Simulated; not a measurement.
# Mg started in the widest void in zincblende BN, 65 atoms, charge +2

How high is the barrier for this jump? The start is relaxed, a band joins it to the far end, and PBEsol and HSE06 are the levels used.

All numbers are computed with an electronic-structure code (PAW, plane waves).

## (1) The system as built

65 atoms (32 B, 32 N, 1 Mg); a = 7.212 Å, b = 7.212 Å, c = 7.212 Å, α = 90.00°, β = 90.00°, γ = 90.00°. All atoms were shaken off their sites by about 0.02 Å along each axis. Defect site 1: (0.375, 0.375, 0.375).

Plan of the steps: (2) PBEsol relaxation at the single k point (¼, ¼, ¼), on 1 × NVIDIA GB200 with 8 threads of Arm Neoverse-V2; (3) HSE06 single point at the single k point (¼, ¼, ¼), on 1 × NVIDIA GB200 with 8 threads of Arm Neoverse-V2; (4) PBEsol band at the single k point (¼, ¼, ¼), on 1 × NVIDIA GB200 with 8 threads of Arm Neoverse-V2; (5) HSE06 single point at the single k point (¼, ¼, ¼), on 1 × NVIDIA GB200 with 8 threads of Arm Neoverse-V2.

## (2) Relaxation of the positions (PBEsol)

Contents of in.yaml:

```yaml
crystal:
  lattice:
    - [7.211591, 0.000000, 0.000000]
    - [0.000000, 7.211591, 0.000000]
    - [0.000000, 0.000000, 7.211591]
  atoms:
    - { symbol: B, position: [0.001656, 0.000375, 0.997825] }
    - { symbol: B, position: [0.995767, 0.002390, 0.499206] }
    - { symbol: B, position: [0.000805, 0.499716, 0.996913] }
    - { symbol: B, position: [0.001638, 0.501250, 0.502878] }
    - { symbol: B, position: [0.502276, 0.002595, 0.004735] }
    - { symbol: B, position: [0.493958, 0.000780, 0.500342] }
    - { symbol: B, position: [0.500953, 0.499518, 0.998977] }
    - { symbol: B, position: [0.502063, 0.497108, 0.502199] }
    - { symbol: B, position: [0.250490, 0.255209, 0.998132] }
    - { symbol: B, position: [0.252475, 0.248133, 0.500711] }
    - { symbol: B, position: [0.249296, 0.747212, 0.996573] }
    - { symbol: B, position: [0.249394, 0.749554, 0.500108] }
    - { symbol: B, position: [0.751242, 0.251083, 0.001046] }
    - { symbol: B, position: [0.747871, 0.252489, 0.501740] }
    - { symbol: B, position: [0.750887, 0.752413, 0.000370] }
    - { symbol: B, position: [0.745205, 0.745982, 0.498978] }
    - { symbol: B, position: [0.253341, 0.002331, 0.250841] }
    - { symbol: B, position: [0.249066, 0.002028, 0.751522] }
    - { symbol: B, position: [0.249162, 0.501269, 0.249325] }
    - { symbol: B, position: [0.248377, 0.499649, 0.747270] }
    - { symbol: B, position: [0.755036, 0.002214, 0.247602] }
    - { symbol: B, position: [0.753140, 0.997651, 0.750425] }
    - { symbol: B, position: [0.747253, 0.499708, 0.247865] }
    - { symbol: B, position: [0.756006, 0.500820, 0.754180] }
    - { symbol: B, position: [0.001746, 0.253587, 0.253325] }
    - { symbol: B, position: [0.001155, 0.245681, 0.749313] }
    - { symbol: B, position: [0.003494, 0.753084, 0.250915] }
    - { symbol: B, position: [0.001968, 0.745584, 0.751256] }
    - { symbol: B, position: [0.496725, 0.250448, 0.250199] }
    - { symbol: B, position: [0.504232, 0.245993, 0.751019] }
    - { symbol: B, position: [0.498035, 0.752619, 0.251286] }
    - { symbol: B, position: [0.500266, 0.750089, 0.750545] }
    - { symbol: N, position: [0.128066, 0.123992, 0.122673] }
    - { symbol: N, position: [0.128440, 0.123720, 0.624631] }
    - { symbol: N, position: [0.118436, 0.629670, 0.120606] }
    - { symbol: N, position: [0.125807, 0.630073, 0.627741] }
    - { symbol: N, position: [0.629160, 0.123147, 0.124293] }
    - { symbol: N, position: [0.621435, 0.119711, 0.625398] }
    - { symbol: N, position: [0.623502, 0.626226, 0.126170] }
    - { symbol: N, position: [0.622425, 0.617889, 0.623693] }
    - { symbol: N, position: [0.374350, 0.371145, 0.123533] }
    - { symbol: N, position: [0.375910, 0.373429, 0.624443] }
    - { symbol: N, position: [0.376195, 0.877518, 0.124452] }
    - { symbol: N, position: [0.371736, 0.876825, 0.623181] }
    - { symbol: N, position: [0.875464, 0.376724, 0.131579] }
    - { symbol: N, position: [0.881042, 0.379939, 0.626359] }
    - { symbol: N, position: [0.875928, 0.877851, 0.127511] }
    - { symbol: N, position: [0.874663, 0.873742, 0.624443] }
    - { symbol: N, position: [0.379414, 0.130135, 0.369569] }
    - { symbol: N, position: [0.380420, 0.126501, 0.873782] }
    - { symbol: N, position: [0.380196, 0.620400, 0.375420] }
    - { symbol: N, position: [0.375639, 0.621209, 0.873021] }
    - { symbol: N, position: [0.874643, 0.123656, 0.372245] }
    - { symbol: N, position: [0.875113, 0.128687, 0.876456] }
    - { symbol: N, position: [0.877039, 0.628648, 0.374604] }
    - { symbol: N, position: [0.875049, 0.624904, 0.878152] }
    - { symbol: N, position: [0.125228, 0.369512, 0.376339] }
    - { symbol: N, position: [0.123280, 0.378433, 0.879445] }
    - { symbol: N, position: [0.123949, 0.876995, 0.374839] }
    - { symbol: N, position: [0.118403, 0.876780, 0.876143] }
    - { symbol: N, position: [0.630579, 0.376218, 0.379219] }
    - { symbol: N, position: [0.630491, 0.373169, 0.875427] }
    - { symbol: N, position: [0.632782, 0.880052, 0.377395] }
    - { symbol: N, position: [0.628078, 0.873796, 0.875541] }
    - { symbol: Mg, position: [0.376061, 0.371952, 0.376899] }
  symmetry: { detect: false }
kpoints:
  mp_grid: { grid: [1, 1, 1], shift: [0.25, 0.25, 0.25] }
hamiltonian:
  xc: pbesol
total_charge: 2
scf:
  occupations: { method: fermi_dirac, width: 0.01 }
relax:
  f_tol: 0.03
  max_steps: 80
  escape_saddle: false
  adjacent_minimum: "off"
output:
  forces: true
  eigenvalues: true
  populations: true
  charged_corrections: { epsilon: 7.1 }
```

Command:

```console
> dft run in.yaml --threads 8 --pin off --max-ram 118750MiB --runs-dir r --events-out ev --progress --plain --backend cuda --devices 0, --max-vram 170GiB
```

Further steps of the session: HSE06 on the final geometry; Nudged elastic band for the jump; HSE06 on the same atoms.

**Question.** What will these runs give? Wanted: for each run, top filled to lowest empty.

**Answer**, as computed:

| level | time | top filled to lowest empty (eV) |
| --- | --- | --- |
| PBEsol, relaxation | 4.3 s (GPU) | 5.45 |
| HSE06 | 5.8 s (GPU) | 7.06 |
| HSE06, at the band's top | 5.8 s (GPU) | 6.57 |

| quantity | value |
| --- | --- |
| relaxation | 6 recorded steps, 8.98 eV gained |
| largest shift | 0.26 Å (B29 and others alike) |
| barrier forwards, backwards | 1.91, 1.52 eV |
| jump | Mg by 1.58 Å |
| band iterations | 7 |
| top less start by HSE06 | 2.06 eV |

**What this shows.** The relaxation lowers the energy by 8.98 eV; the largest shift is 0.26 Å (B29 and others alike). The PBEsol barrier is 1.91 eV forwards and 1.52 eV back, about 74 times kT at 300 K, without charge corrections. The cell's size and k points aren't converged for it. The program's check left the order of the top open. On the same two geometries HSE06 gives 2.06 eV. At the same k points, PBEsol gives a spacing 1.60 eV smaller than the 7.06 eV of HSE06. In a defect cell this spacing can involve defect levels, so it need not be the gap.
